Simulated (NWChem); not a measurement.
# C$_{4}$H$_{8}$S; SMILES C1CCSC1

```xyz
13

C     -0.2731     0.7113    -1.2761
C      0.2731    -0.7113    -1.2761
C     -0.1403    -1.3314     0.0528
S      0.0000     0.0000     1.3058
C      0.1403     1.3314     0.0528
H      0.0980     1.3035    -2.1279
H     -1.3735     0.6853    -1.3471
H     -0.0980    -1.3035    -2.1279
H      1.3735    -0.6853    -1.3471
H     -1.1807    -1.6914     0.0204
H      0.5032    -2.1730     0.3474
H      1.1807     1.6914     0.0204
H     -0.5032     2.1730     0.3474
```
Atoms are numbered in this order, from 1.

Results from NWChem. Pople sets run with spherical d functions. Geometry: optimised at PBE0/def2-SVP. B3LYP is NWChem's, with the RPA form of VWN correlation.

Question: Order these by “dipole (D)”, lowest first: B3LYP/def2-TZVP; B3LYP/6-31+G*; B3LYP/def2-SVP; B3LYP/STO-3G; B3LYP/3-21G.

Answer: B3LYP/STO-3G (1.07), B3LYP/def2-SVP (1.90), B3LYP/def2-TZVP (2.04), B3LYP/6-31+G* (2.22), B3LYP/3-21G (2.36)
